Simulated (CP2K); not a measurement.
**CH8BFSi2 (SMILES FB([SiH3])C[SiH3]): PM6**

Aim: the vertical singlet–triplet gap of CH8BFSi2 at PM6, from 2 runs. 

The results are computed with CP2K 2026.2.

2 further runs of the same task are left out: 2 set aside as unsound or not needed.

### 1 The molecule

CH8BFSi2: 13 atoms, total charge 0, spin state singlet. As SMILES, `FB([SiH3])C[SiH3]`. The coordinates come from a PBE0-D4/def2-TZVP relaxation. This is one conformer, not always the lowest.

Bond lengths: F1–B2 1.335 Å, B2–Si3 2.042 Å, B2–C4 1.545 Å, C4–Si5 1.890 Å, Si3–H6 1.490 Å, Si3–H7 1.489 Å, Si3–H8 1.490 Å, C4–H9 1.094 Å, C4–H10 1.095 Å, Si5–H11 1.485 Å, Si5–H12 1.486 Å, Si5–H13 1.487 Å. Some angles: F1–B2–Si3 116.8°, F1–B2–C4 118.3°, Si3–B2–C4 124.8°, B2–C4–Si5 109.3°, B2–Si3–H6 110.0°, B2–Si3–H7 111.5°, B2–Si3–H8 110.7°, B2–C4–H9 112.1°, B2–C4–H10 112.9°, Si5–C4–H9 105.0°.

### 2 A single-point energy at PM6

gas.inp

```
&FORCE_EVAL
 METHOD QS
 &DFT
  CHARGE 0
  MULTIPLICITY 1
  &QS
   METHOD PM6
   EPS_DEFAULT 1.0E-10
   &SE
    &COULOMB
     CUTOFF [angstrom] 50
     RC_RANGE [angstrom] 0
    &END COULOMB
    &EXCHANGE
     CUTOFF [angstrom] 50
     RC_RANGE [angstrom] 0
    &END EXCHANGE
   &END SE
  &END QS
  &POISSON
   PERIODIC NONE
   POISSON_SOLVER ANALYTIC
  &END POISSON
  &SCF
   SCF_GUESS ATOMIC
   EPS_SCF 1.0E-06
   MAX_SCF 50
   &OT ON
    MINIMIZER CG
    PRECONDITIONER FULL_SINGLE_INVERSE
   &END OT
   &OUTER_SCF
    EPS_SCF 1.0E-06
    MAX_SCF 5
   &END OUTER_SCF
  &END SCF
  # extra output
  &PRINT
   &MOMENTS
    PERIODIC F
    REFERENCE COM
    MAX_MOMENT 1
   &END MOMENTS
   &MO_CUBES
    NLUMO 1
    NHOMO -1
    WRITE_CUBE F
   &END MO_CUBES
   &HIRSHFELD OFF
   &END HIRSHFELD
  &END PRINT
 &END DFT
 &SUBSYS
  &CELL
   ABC [angstrom] 14 13.2 16.6
   PERIODIC NONE
  &END CELL
  &COORD
   F     -2.069600     0.020500     0.884500
   B     -0.783600     0.290500     0.651200
   Si     0.547000    -0.231900     2.109800
   C     -0.400200     0.913200    -0.709800
   Si     0.101700    -0.460800    -1.907100
   H      0.242900     0.508700     3.366700
   H      1.946200     0.083900     1.710200
   H      0.460500    -1.689300     2.405500
   H      0.480200     1.558800    -0.634400
   H     -1.226700     1.460300    -1.175000
   H     -1.046200    -1.368000    -2.163100
   H      0.549300     0.135200    -3.192100
   H      1.218700    -1.255800    -1.331700
  &END COORD
  &TOPOLOGY
   &CENTER_COORDINATES
   &END CENTER_COORDINATES
  &END TOPOLOGY
 &END SUBSYS
&END FORCE_EVAL
&GLOBAL
 PROJECT_NAME gas
 RUN_TYPE ENERGY
 PRINT_LEVEL MEDIUM
&END GLOBAL
```

The run is started by

```sh
OMP_NUM_THREADS=1 cp2k.psmp -i gas.inp > gas.out 2>&1
```

Output:

```text
CP2K| version string:                                       CP2K version 2026.2
[...]
 GLOBAL| Method name                                                        CP2K
[...]
 GLOBAL| Run type                                                         ENERGY
[...]
                             - Atoms:                                         13
[...]
                             - Spherical basis functions:                     38
[...]
 Number of electrons:                                                         30
[...]
     1 OT CG       0.80E-01    0.0     0.27842425       -27.0416166621 -2.70E+01
[...]
     9 OT CG       0.24E+00    0.0     0.00000050       -33.2118470914 -6.96E-11
  *** SCF run converged in     9 steps ***
  Core-core repulsion energy [eV]:                           1833.26629102095148
  Core Hamiltonian energy [eV]:                             -1438.77557079810981
  Two-electron integral energy [eV]:                        -2596.46208002706589
  Electronic energy [eV]:                                   -2737.00661081164253
  Total energy [eV]:                                         -903.74031979069127
  Atomic reference energy [eV]:                               901.31751534237492
  Heat of formation [kcal/mol]:                               -55.87120229440197
[...]
 SE_DIPOLE| Moment [Debye]         -1.42245275      -0.63784908       0.86225584
 SE_DIPOLE| Derivative [a.u.]       0.00000000       0.00000000       0.00000000
 *** WARNING in qs_scf_post_se.F:140 :: Printing of MO cube files not ***
 *** implemented for Semi-Empirical method.                           ***
 ENERGY| Total FORCE_EVAL ( QS ) energy [hartree]            -33.211847091449727
[...]
```

Run time: 0.89 s. Hardware: 1 thread of Arm Neoverse V1, shared host.

### 3 The triplet

qs.inp

```
&FORCE_EVAL
  METHOD QUICKSTEP
  &DFT
    MULTIPLICITY 3
    UNRESTRICTED_KOHN_SHAM T
    &QS
      METHOD PM6
      EPS_DEFAULT 1.0E-10
      &SE
        &COULOMB
          CUTOFF [angstrom] 50
          RC_RANGE [angstrom] 0
        &END
        &EXCHANGE
          CUTOFF [angstrom] 50
          RC_RANGE [angstrom] 0
        &END
      &END
    &END
    &POISSON
      PERIODIC NONE
      POISSON_SOLVER ANALYTIC
    &END
    &SCF
      SCF_GUESS ATOMIC
      EPS_SCF 1.0E-06
      MAX_SCF 50
      &OT
        MINIMIZER DIIS
        PRECONDITIONER FULL_SINGLE_INVERSE
      &END
      &OUTER_SCF
        EPS_SCF 1.0E-06
        MAX_SCF 10
      &END
    &END
    &PRINT
      &MOMENTS
        PERIODIC F
        REFERENCE COM
        MAX_MOMENT 1
      &END
      &MO_CUBES
        NLUMO 1
        NHOMO -1
        WRITE_CUBE F
      &END
      &HIRSHFELD OFF
      &END
    &END
  &END
  &SUBSYS
    &CELL
      ABC 14 13.2 16.6
      PERIODIC NONE
    &END
    &COORD
      F     -2.069600     0.020500     0.884500
      B     -0.783600     0.290500     0.651200
      Si     0.547000    -0.231900     2.109800
      C     -0.400200     0.913200    -0.709800
      Si     0.101700    -0.460800    -1.907100
      H      0.242900     0.508700     3.366700
      H      1.946200     0.083900     1.710200
      H      0.460500    -1.689300     2.405500
      H      0.480200     1.558800    -0.634400
      H     -1.226700     1.460300    -1.175000
      H     -1.046200    -1.368000    -2.163100
      H      0.549300     0.135200    -3.192100
      H      1.218700    -1.255800    -1.331700
    &END
    &TOPOLOGY
      &CENTER_COORDINATES
      &END
    &END
  &END
&END
&GLOBAL
  PROJECT_NAME qs
  RUN_TYPE ENERGY
  PRINT_LEVEL MEDIUM
&END
```

The run is started by

```sh
OMP_NUM_THREADS=1 cp2k.psmp qs.inp > qs.out
```

Output:

```text
CP2K| version string:                                       CP2K version 2026.2
[...]
 GLOBAL| Method name                                                        CP2K
[...]
 GLOBAL| Run type                                                         ENERGY
[...]
                             - Atoms:                                         13
[...]
                             - Spherical basis functions:                     38
[...]
 Number of electrons:                                                         16
[...]
     1 OT DIIS     0.80E-01    0.0     0.13581349       -27.1387563299 -2.71E+01
[...]
    46 OT DIIS     0.80E-01    0.0     0.00000092       -33.1011171682 -1.56E-09
  *** SCF run converged in    46 steps ***
  Core-core repulsion energy [eV]:                           1833.26629102095148
  Core Hamiltonian energy [eV]:                             -1434.85298171661634
  Two-electron integral energy [eV]:                        -2598.28102929637680
  Electronic energy [eV]:                                   -2733.99349636480520
  Total energy [eV]:                                         -900.72720534385348
  Atomic reference energy [eV]:                               901.31751534237492
  Heat of formation [kcal/mol]:                                13.61287303509775
[...]
 SE_DIPOLE| Moment [Debye]         -0.64344845      -0.93677698       1.85462034
 SE_DIPOLE| Derivative [a.u.]       0.00000000       0.00000000       0.00000000
 *** WARNING in qs_scf_post_se.F:140 :: Printing of MO cube files not ***
 *** implemented for Semi-Empirical method.                           ***
 ENERGY| Total FORCE_EVAL ( QS ) energy [hartree]            -33.101117168167569
[...]
```

It took 1.8 s on 1 thread of Arm Neoverse V1, shared host.

### 4 Outcome

Level: PM6.

| quantity | value |
| --- | --- |
| singlet: total energy | -33.21185 Eh |
| singlet: dipole moment | 1.78 D |
| singlet: heat of formation | -55.9 kcal/mol |
| triplet: total energy | -33.10112 Eh |
| triplet: dipole moment | 2.18 D |
| triplet: heat of formation | 13.6 kcal/mol |
| vertical energy of the triplet above the singlet | 3.013 eV |

At this shape the triplet lies 3.01 eV (69 kcal/mol) above the singlet.
